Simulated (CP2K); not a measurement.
**SiH4Se (SMILES [SiH3][SeH]): GFN1-xTB**

What is the energy change on altering one bond length of SiH4Se at GFN1-xTB? 

The calculation is run with CP2K 2026.2.

5 further runs of the same task are left out: 1 that didn't finish, 4 set aside as unsound or not needed.

**1. The system as given**

The species is SiH4Se (6 atoms), meant as a singlet with charge 0. SMILES: `[SiH3][SeH]`. Geometry: relaxed at PBE0-D4/def2-TZVP.

Bond lengths: Si1–Se2 2.280 Å, Si1–H3 1.484 Å, Si1–H4 1.483 Å, Si1–H5 1.484 Å, Se2–H6 1.469 Å. Angles: Si1–Se2–H6 93.0°, Se2–Si1–H3 111.5°, Se2–Si1–H4 104.8°, Se2–Si1–H5 111.4°, H3–Si1–H4 109.9°, H3–Si1–H5 109.1°, H4–Si1–H5 110.0°.

**2. Energy and gradient at GFN1-xTB**

The input, molecule.pdb:

```
HETATM    1 Si   MOL A   1      -0.245  -0.234  -0.475  1.00  0.00          SI
HETATM    2 Se   MOL A   1       0.899  -0.252   1.497  1.00  0.00          SE
HETATM    3 H    MOL A   1      -1.606   0.334  -0.309  1.00  0.00           H
HETATM    4 H    MOL A   1      -0.337  -1.660  -0.873  1.00  0.00           H
HETATM    5 H    MOL A   1       0.480   0.538  -1.514  1.00  0.00           H
HETATM    6 H    MOL A   1       0.851   1.210   1.628  1.00  0.00           H
END
```

The input, qs.inp:

```
&GLOBAL
 PROJECT_NAME qs
 RUN_TYPE ENERGY_FORCE
 PRINT_LEVEL MEDIUM
&END GLOBAL

&FORCE_EVAL
 METHOD QUICKSTEP
 &DFT
  CHARGE 0
  MULTIPLICITY 1
  &QS
   METHOD XTB
   EPS_DEFAULT 1.0E-10
   &XTB
    GFN_TYPE TBLITE
    &TBLITE
     METHOD GFN1
    &END TBLITE
    CHECK_ATOMIC_CHARGES F
   &END XTB
  &END QS
  &POISSON
   PERIODIC NONE
   POISSON_SOLVER ANALYTIC
  &END POISSON
  &SCF
   SCF_GUESS ATOMIC
   EPS_SCF 1.0E-07
   MAX_SCF 150
   ADDED_MOS 2
   &DIAGONALIZATION
    ALGORITHM STANDARD
   &END DIAGONALIZATION
   &MIXING
    METHOD DIRECT_P_MIXING
    ALPHA 0.4
   &END MIXING
  &END SCF
  &PRINT
   &MOMENTS
    PERIODIC F
    REFERENCE COM
    MAX_MOMENT 1
   &END MOMENTS
   &MO ON
    ENERGIES T
    OCCUPATION_NUMBERS T
    NDIGITS 6
    &EACH
     QS_SCF 0
    &END EACH
    ADD_LAST NUMERIC
   &END MO
   &HIRSHFELD OFF
   &END HIRSHFELD
  &END PRINT
 &END DFT
 &SUBSYS
  &CELL
   ABC [angstrom] 14.5 14.9 15.1
   PERIODIC NONE
  &END CELL
  &TOPOLOGY
   COORD_FILE_NAME molecule.pdb
   COORD_FILE_FORMAT PDB
   CONN_FILE_FORMAT OFF
   &CENTER_COORDINATES
   &END CENTER_COORDINATES
  &END TOPOLOGY
 &END SUBSYS
 &PRINT
  &FORCES ON
  &END FORCES
 &END PRINT
&END FORCE_EVAL
```

The run is started by

```console
OMP_NUM_THREADS=1 cp2k.psmp -i qs.inp > qs.out 2>&1
```

Output:

```text
CP2K| version string:                                       CP2K version 2026.2
[...]
 GLOBAL| Method name                                                        CP2K
[...]
 GLOBAL| Run type                                                   ENERGY_FORCE
[...]
                             - Atoms:                                          6
[...]
                             - Spherical basis functions:                     26
[...]
 Number of electrons:                                                         14
[...]
  *** SCF run converged in    11 steps ***
[...]
  Fermi energy:                                                -0.23173694241682
[...]
 TB_DIPOLE| Moment [Debye]          0.44051735       0.49016504       0.83185095
 TB_DIPOLE| Derivative [a.u.]       0.00000000       0.00000000       0.00000000
[...]
 ENERGY| Total FORCE_EVAL ( QS ) energy [hartree]             -7.398431691019416
 FORCES| Atomic forces [hartree/bohr]
 FORCES|   Atom     x               y               z               |f|
 FORCES|      1  1.06717280E-02 -7.71464390E-04  1.84583000E-02   2.13351769E-02
 FORCES|      2 -1.19085184E-02  8.40699570E-03 -1.93458194E-02   2.42229460E-02
 FORCES|      3  9.06930226E-03 -4.44071385E-03 -4.21959800E-03   1.09442766E-02
 FORCES|      4 -6.56415269E-04  1.13637628E-02  7.48167922E-04   1.14072670E-02
 FORCES|      5 -7.38341571E-03 -6.04148948E-03  5.20030280E-03   1.08654301E-02
 FORCES|      6  2.07319121E-04 -8.51709079E-03 -8.41353409E-04   8.56105673E-03
 FORCES| Sum    -3.54534110E-17  7.63278329E-17  4.13081028E-17
 FORCES| Total atomic force                                       9.37509562E-17
[...]
```

It took 0.95 s on 1 thread of Intel Xeon 6975P-C (Granite Rapids), shared host; peak memory 0.19 GiB.

**3. The distorted shape**

The input, molecule.pdb:

```
HETATM    1 Si   MOL A   1      -0.250  -0.088  -0.461  1.00  0.00          SI
HETATM    2 Se   MOL A   1       0.894  -0.106   1.510  1.00  0.00          SE
HETATM    3 H    MOL A   1      -1.610   0.480  -0.296  1.00  0.00           H
HETATM    4 H    MOL A   1      -0.342  -1.513  -0.860  1.00  0.00           H
HETATM    5 H    MOL A   1       0.475   0.684  -1.501  1.00  0.00           H
HETATM    6 H    MOL A   1       0.851   1.210   1.628  1.00  0.00           H
END
```

The input, run.inp:

```
&global
  project run
  run_type ENERGY_FORCE
  print_level MEDIUM
&end

&force_eval
  method QS
  &dft
    &qs
      method XTB
      eps_default 1.0E-10
      &xtb
        gfn_type TBLITE
        &tblite
          method GFN1
        &end
        check_atomic_charges F
      &end
    &end
    &poisson
      periodic NONE
      poisson_solver ANALYTIC
    &end
    &scf
      scf_guess ATOMIC
      eps_scf 1.0E-07
      max_scf 150
      added_mos 2
      &diagonalization
        algorithm STANDARD
      &end
      &mixing
        method DIRECT_P_MIXING
        alpha 0.4
      &end
    &end
    &print
      &moments
        periodic F
        reference COM
        max_moment 1
      &end
      &mo ON
        energies T
        occupation_numbers T
        ndigits 6
        &each
          qs_scf 0
        &end
        add_last NUMERIC
      &end
      &hirshfeld OFF
      &end
    &end
  &end
  &subsys
    &cell
      abc 14.5 14.7 15.1
      periodic NONE
    &end
    &topology
      coord_file_name molecule.pdb
      coord_file_format PDB
      conn_file_format OFF
      &center_coordinates
      &end
    &end
  &end
  &print
    &forces ON
    &end
  &end
&end
```

The run is started by

```console
OMP_NUM_THREADS=1 cp2k.psmp -i run.inp -o run.out
```

Output:

```text
CP2K| version string:                                       CP2K version 2026.2
[...]
 GLOBAL| Method name                                                        CP2K
[...]
 GLOBAL| Run type                                                   ENERGY_FORCE
[...]
                             - Atoms:                                          6
[...]
                             - Spherical basis functions:                     26
[...]
 Number of electrons:                                                         14
[...]
  *** SCF run converged in    11 steps ***
[...]
  Fermi energy:                                                -0.23238773720381
[...]
 TB_DIPOLE| Moment [Debye]          0.44702018       0.63656513       0.86958411
 TB_DIPOLE| Derivative [a.u.]       0.00000000       0.00000000       0.00000000
[...]
 ENERGY| Total FORCE_EVAL ( QS ) energy [hartree]             -7.391513661259315
 FORCES| Atomic forces [hartree/bohr]
 FORCES|   Atom     x               y               z               |f|
 FORCES|      1  1.16354419E-02 -1.47871617E-03  1.91806427E-02   2.24825969E-02
 FORCES|      2 -1.04523882E-02 -6.94343892E-02 -2.81834545E-02   7.56617071E-02
 FORCES|      3  8.76444904E-03 -4.29075088E-03 -4.24673370E-03   1.06424084E-02
 FORCES|      4 -6.95487682E-04  1.12189598E-02  6.93413732E-04   1.12618642E-02
 FORCES|      5 -7.51609543E-03 -6.07463824E-03  5.27078003E-03   1.10079082E-02
 FORCES|      6 -1.73591969E-03  7.00595347E-02  7.28535179E-03   7.04586983E-02
 FORCES| Sum     1.19045399E-16 -4.16333634E-17 -3.03576608E-17
 FORCES| Total atomic force                                       1.29717892E-16
[...]
```

Run time: 0.94 s. Hardware: 1 thread of Intel Xeon 6975P-C (Granite Rapids), shared host; peak memory 0.19 GiB.

**4. Results**

Level: GFN1-xTB.

| quantity | value |
| --- | --- |
| first shape: total energy | -7.39843 Eh |
| first shape: dipole moment (from atomic charges alone) | 1.06 D |
| first shape: HOMO energy | -11.04 eV |
| first shape: LUMO energy | -5.39 eV |
| first shape: HOMO–LUMO gap | 5.65 eV |
| first shape: largest force on an atom | 1.246 eV/Å |
| distorted shape: total energy | -7.39151 Eh |
| distorted shape: dipole moment (from atomic charges alone) | 1.17 D |
| distorted shape: HOMO energy | -11.01 eV |
| distorted shape: LUMO energy | -5.41 eV |
| distorted shape: HOMO–LUMO gap | 5.60 eV |
| distorted shape: largest force on an atom | 3.891 eV/Å |
| energy change with the Se2–H6 bond shortened from 1.469 to 1.322 Å | 0.188 eV |

**Reading.** With the Se2–H6 bond shortened from 1.469 to 1.322 Å the energy rises by 0.19 eV (18.2 kJ/mol). The first shape isn't relaxed at this level, so the change isn't measured from a minimum. The largest force (first shape) is 1.25 eV/Å: the shape isn't a stationary point for this species at this level. The dipole (first shape) comes from point charges on the atoms alone, without atomic dipoles, so it is partial. The dipole (distorted shape) comes from point charges on the atoms alone, without atomic dipoles, so it is partial.
